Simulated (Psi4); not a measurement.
**SnH4S (Sn(SH)H3): B3LYP/def2-SVPD (core potential, sweep point 2)**

What is the vertical singlet–triplet gap of SnH4S (Sn(SH)H3) at B3LYP/def2-SVPD (core potential, sweep point 2)? The job is set up through a Python script.

The results are computed with Psi4 1.11.

## Step 1: The molecule

SnH4S has 6 atoms, charge 0, and is taken as a singlet. As SMILES, `[H][Sn]([H])([H])[SH]`. The shape comes from GFN2-xTB, which is rough for such elements, and wasn't checked as a minimum.

Bond lengths: Sn1–S2 2.389 Å, S2–H3 1.324 Å, Sn1–H4 1.663 Å, Sn1–H5 1.673 Å, Sn1–H6 1.676 Å. Angles: Sn1–S2–H3 95.6°, S2–Sn1–H4 106.7°, S2–Sn1–H5 110.6°, S2–Sn1–H6 110.3°, H4–Sn1–H5 110.1°, H4–Sn1–H6 110.0°, H5–Sn1–H6 109.1°.

## Step 2: The energy at B3LYP/def2-SVPD (core potential, sweep point 2)

Contents of h4ssn.py:

```python
import psi4

psi4.set_memory(1600000000)
psi4.set_num_threads(1)
psi4.core.set_output_file('output.dat', False)

geom = psi4.geometry("""
0 1
Sn     0.200320    -0.012540    -0.547580
S      0.253630     0.008640     1.840730
H     -1.059420     0.065470     1.998090
H      1.781600    -0.013620    -1.062170
H     -0.593590     1.340570    -1.129870
H     -0.582540    -1.388520    -1.099190
symmetry c1
""")

psi4.set_options({
    'basis': 'def2-SVPD',
    'puream': True,
    'scf_type': 'pk',
    'dft_radial_points': 99,
    'dft_spherical_points': 590,
})

energy_value, wavefunction = psi4.energy("b3lyp", molecule=geom, return_wfn=True)
print(f'b3lyp energy: {energy_value:.10f} Eh')
```

Launch:

```bash
$ python h4ssn.py
```

output.dat:

```text
[...]
    !!!  WARNING: ECP capability is in beta. Please check occupations closely.  !!!
[...]
  Running in c1 symmetry.
[...]
  Nuclear repulsion =  117.999332221613912
[...]
  Multiplicity = 1
[...]
  Nalpha       = 21
  Nbeta        = 21
[...]
    Number of basis functions: 91
[...]
   @RKS iter   1:  -614.62833590581329   -8.65505e-01   6.39172e-03 DIIS/ADIIS
[...]
   @RKS iter   8:  -614.85782363796352   -3.47318e-08   3.47177e-07 DIIS
[...]
    Orbital Energies [Eh]
    ---------------------
    Doubly Occupied:
       1A    -88.850322     2A     -7.942728     3A     -5.911025
       4A     -5.908619     5A     -5.902723     6A     -5.118207
       7A     -3.461163     8A     -3.457992     9A     -3.457418
      10A     -1.046049    11A     -1.044206    12A     -1.043573
      13A     -1.038531    14A     -1.038386    15A     -0.726748
      16A     -0.530845    17A     -0.411669    18A     -0.346306
      19A     -0.342186    20A     -0.318193    21A     -0.260377
[...]
  @RKS Final Energy:  -614.85782363796352
   => Energetics <=
    Nuclear Repulsion Energy =            117.9993322216139120
    One-Electron Energy =               -1163.4668840182225722
    Two-Electron Energy =                 467.2173582259823092
    DFT Exchange-Correlation Energy =     -36.6076300673370909
    Empirical Dispersion Energy =           0.0000000000000000
    VV10 Nonlocal Energy =                  0.0000000000000000
    Total Energy =                       -614.8578236379635200
[...]
 Multipole Moments:
 ------------------------------------------------------------------------------------
     Multipole            Electronic (a.u.)      Nuclear  (a.u.)        Total (a.u.)
 ------------------------------------------------------------------------------------
 L = 1.  Multiply by 2.5417464519 to convert [e a0] to [Debye]
 Dipole X            :          0.7200669           -0.9838594           -0.2637925
 Dipole Y            :         -0.3584319            0.3700794            0.0116475
 Dipole Z            :        -35.0571081           34.5741489           -0.4829592
 Magnitude           :                                                    0.5504287
[...]
```

Standard output:

```text
b3lyp energy: -614.8578236380 Eh
```

Run time: 18 s. Hardware: 1 thread of Intel Xeon Platinum 8259CL at 2.50GHz (Skylake/Cascade Lake), shared host; peak memory 0.76 GiB.

## Step 3: The triplet, same level

Contents of job.py:

```python
import psi4

psi4.set_memory(1600000000)
psi4.set_num_threads(1)
psi4.core.set_output_file('run.log', False)

mol = psi4.geometry("""
0 3
Sn     0.200320    -0.012540    -0.547580
S      0.253630     0.008640     1.840730
H     -1.059420     0.065470     1.998090
H      1.781600    -0.013620    -1.062170
H     -0.593590     1.340570    -1.129870
H     -0.582540    -1.388520    -1.099190
symmetry c1
""")

psi4.set_options({
    'basis': 'def2-SVPD',
    'reference': 'uks',
    'puream': True,
    'scf_type': 'pk',
    'dft_radial_points': 99,
    'dft_spherical_points': 590,
    'maxiter': 150,
})

result, w = psi4.energy('b3lyp', molecule=mol, return_wfn=True)
print('E =', round(result, 9))
```

Launch:

```bash
$ python job.py
```

run.log:

```text
[...]
    !!!  WARNING: ECP capability is in beta. Please check occupations closely.  !!!
[...]
  Running in c1 symmetry.
[...]
  Nuclear repulsion =  117.999332221613912
[...]
  Multiplicity = 3
[...]
  Nalpha       = 22
  Nbeta        = 20
[...]
    Number of basis functions: 91
[...]
   @UKS iter   1:  -614.37355056086130   -6.10720e-01   6.97651e-03 ADIIS/DIIS
[...]
   @UKS iter  12:  -614.67634607953698   -1.20602e-07   5.89750e-07 DIIS
[...]
   @S^2 Observed:                2.005252372E+00
[...]
    Orbital Energies [Eh]
    ---------------------
    Alpha Occupied:
       1A    -88.932391     2A     -8.025791     3A     -5.998212
       4A     -5.990044     5A     -5.986103     6A     -5.097052
       7A     -3.440348     8A     -3.436930     9A     -3.435242
      10A     -1.027140    11A     -1.025156    12A     -1.022885
      13A     -1.018226    14A     -1.017623    15A     -0.808260
      16A     -0.537979    17A     -0.469113    18A     -0.384446
      19A     -0.370405    20A     -0.334434    21A     -0.333357
      22A     -0.097524
    Alpha Virtual:
      23A     -0.034842    24A      0.005781    25A      0.011759
[...]
  @UKS Final Energy:  -614.67634607953698
   => Energetics <=
    Nuclear Repulsion Energy =            117.9993322216139120
    One-Electron Energy =               -1162.5258120067055643
    Two-Electron Energy =                 466.4210886055720948
    DFT Exchange-Correlation Energy =     -36.5709549000174121
    Empirical Dispersion Energy =           0.0000000000000000
    VV10 Nonlocal Energy =                  0.0000000000000000
    Total Energy =                       -614.6763460795369838
[...]
 Multipole Moments:
 ------------------------------------------------------------------------------------
     Multipole            Electronic (a.u.)      Nuclear  (a.u.)        Total (a.u.)
 ------------------------------------------------------------------------------------
 L = 1.  Multiply by 2.5417464519 to convert [e a0] to [Debye]
 Dipole X            :          0.7766266           -0.9838594           -0.2072328
 Dipole Y            :         -0.3597076            0.3700794            0.0103719
 Dipole Z            :        -33.9007931           34.5741489            0.6733558
 Magnitude           :                                                    0.7045999
[...]
```

The script printed:

```text
E = -614.67634608
```

It took 41 s on 1 thread of Intel Xeon Platinum 8259CL at 2.50GHz (Skylake/Cascade Lake), shared host; peak memory 0.76 GiB.

## Step 4: Results

Level: B3LYP/def2-SVPD (core potential, sweep point 2).

```
                                        quantity          value
                           singlet: total energy  -614.85782 Eh
                          singlet: dipole moment         1.40 D
                            singlet: HOMO energy       -7.09 eV
                            singlet: LUMO energy       -0.97 eV
                          singlet: HOMO–LUMO gap        6.12 eV
                           triplet: total energy  -614.67635 Eh
                          triplet: dipole moment         1.79 D
     triplet: HOMO energy (highest over α and β)       -2.65 eV
                                   triplet: ⟨S²⟩          2.005
vertical energy of the triplet above the singlet       4.938 eV
```

In words: At this shape the triplet lies 4.94 eV (476 kJ/mol) above the singlet.
